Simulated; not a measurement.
# In3Se2: a trial structure relaxed

Where does In3Se2 go from the start given, anti-tetradymite type (R-3m, No. 166)?

Computed with an electronic-structure code (DFT PBE, scalar-relativistic, plane waves, PAW, unless a step's input says otherwise).

**1. The starting structure**

It takes space group R-3m (No. 166, trigonal). Conventional cell: a = 3.981 Å, b = 3.981 Å, c = 27.684 Å, α = 90.00°, β = 90.00°, γ = 120.00°. Around In (site symmetry -3m) lie 6 Se at 2.95 Å. In (site symmetry 3m) is surrounded by 3 Se at 2.79 Å. Around Se (site symmetry 3m) lie 6 In at 2.79 to 2.95 Å.

Coordinates:

```cif
data_structure
_symmetry_space_group_name_H-M 'P 1'
_symmetry_Int_Tables_number 1
_cell_length_a 9.5101
_cell_length_b 9.5101
_cell_length_c 9.5101
_cell_angle_alpha 24.166
_cell_angle_beta 24.166
_cell_angle_gamma 24.166
_cell_volume 126.69
loop_
_atom_site_label
_atom_site_type_symbol
_atom_site_fract_x
_atom_site_fract_y
_atom_site_fract_z
_atom_site_occupancy
In1 In 0.00000 0.00000 0.00000 1
In2 In 0.20950 0.20950 0.20950 1
In3 In 0.79050 0.79050 0.79050 1
Se1 Se 0.40000 0.40000 0.40000 1
Se2 Se 0.60000 0.60000 0.60000 1
```

**2. Quick check of gap, pressure and forces**

input.yaml reads:

```yaml
crystal:
  lattice:
    - [1.9907350198, 1.1493513996, 9.2280666284]
    - [-1.9907350198, 1.1493513996, 9.2280666284]
    - [0.0, -2.2987027991, 9.2280666284]
  atoms:
    - { symbol: In, position: [0.0, 0.0, 0.0] }
    - { symbol: In, position: [0.2095, 0.2095, 0.2095] }
    - { symbol: In, position: [0.7905, 0.7905, 0.7905] }
    - { symbol: Se, position: [0.4, 0.4, 0.4] }
    - { symbol: Se, position: [0.6, 0.6, 0.6] }
basis:
  ecutwfc: 420
kpoints:
  mp_grid: { grid: [6, 6, 6] }
hamiltonian:
  xc: pbe
scf:
  occupations: { method: gaussian, width: 0.1 }
  lower_state_search: "off"
output:
  forces: true
  stress: true
  eigenvalues: true
```

Launch:

```bash
dft run input.yaml --threads 1 --pin off --max-ram 2560MiB --backend cpu --events-out ev --progress --plain --runs-dir out
```

Standard output (excerpt; [...] marks lines left out):

```text
Warning: RAYON_NUM_THREADS=1 ignored (pool sized by the plan → 1); use --threads N
[...]
Pseudopotentials: kind: paw
Pseudopotential: In, paw, valence charge 13, recommended cutoff 420 eV (normal), In.paw
Pseudopotential: Se, paw, valence charge 16, recommended cutoff 420 eV (normal), Se.paw
Functional definition: PBE
[...]
Crystal: 5 atoms, lattice volume = 126.686 Å³
Basis set: ecut = 420 eV, 2503 PW (Γ), FFT grids on a1−a3, a2−a3, a3, exchange–correlation on 54×54×128 points (8 copies of the dense FFT grid, shifted against one another)
Bands: 43, of which v1, the nominal top of the filled ones, is band 36 counted from 1 (35 counted from 0)
Symmetry: 12 space group operations
[...]
SCF converged after 8 iterations
Free energy (F): -27733.327731 eV
[...]
E sigma→0 (E₀):  -27733.323305 eV
Entropy (-TS):   -0.008851 eV (-1.770 meV/atom)
Fermi energy:    9.822550 eV
[...]
--- Forces (eV/Å), atoms counted from 1 ---
  atom   1  In     0.00000000     0.00000000     0.00000000
  atom   2  In     0.00000000    -0.00000000    -0.66065056
  atom   3  In     0.00000000     0.00000000     0.66065056
  atom   4  Se    -0.00000000     0.00000000     0.10782198
  atom   5  Se     0.00000000    -0.00000000    -0.10782198
[...]
--- Stress (GPa, compression-positive) ---
        5.766095       0.000000      -0.000000
        0.000000       5.766095      -0.000000
       -0.000000      -0.000000       4.221860
  P = ⅓ Tr σ = 5.2513 GPa (52.513 kbar)
--- Band table (eV; the first three rows and the last of 32) ---
[...]
```

It took 15 s on 1 thread of Intel Xeon Platinum 8259CL at 2.50GHz (Skylake/Cascade Lake), shared host; peak memory 0.51 GiB.

From the probe: pressure 5.3 GPa, largest force 0.66 eV/Å, gap on this mesh none (metal). Stress or forces are large, so a loose relaxation on a coarse mesh comes first.

(Continued in part 2 of 3.)
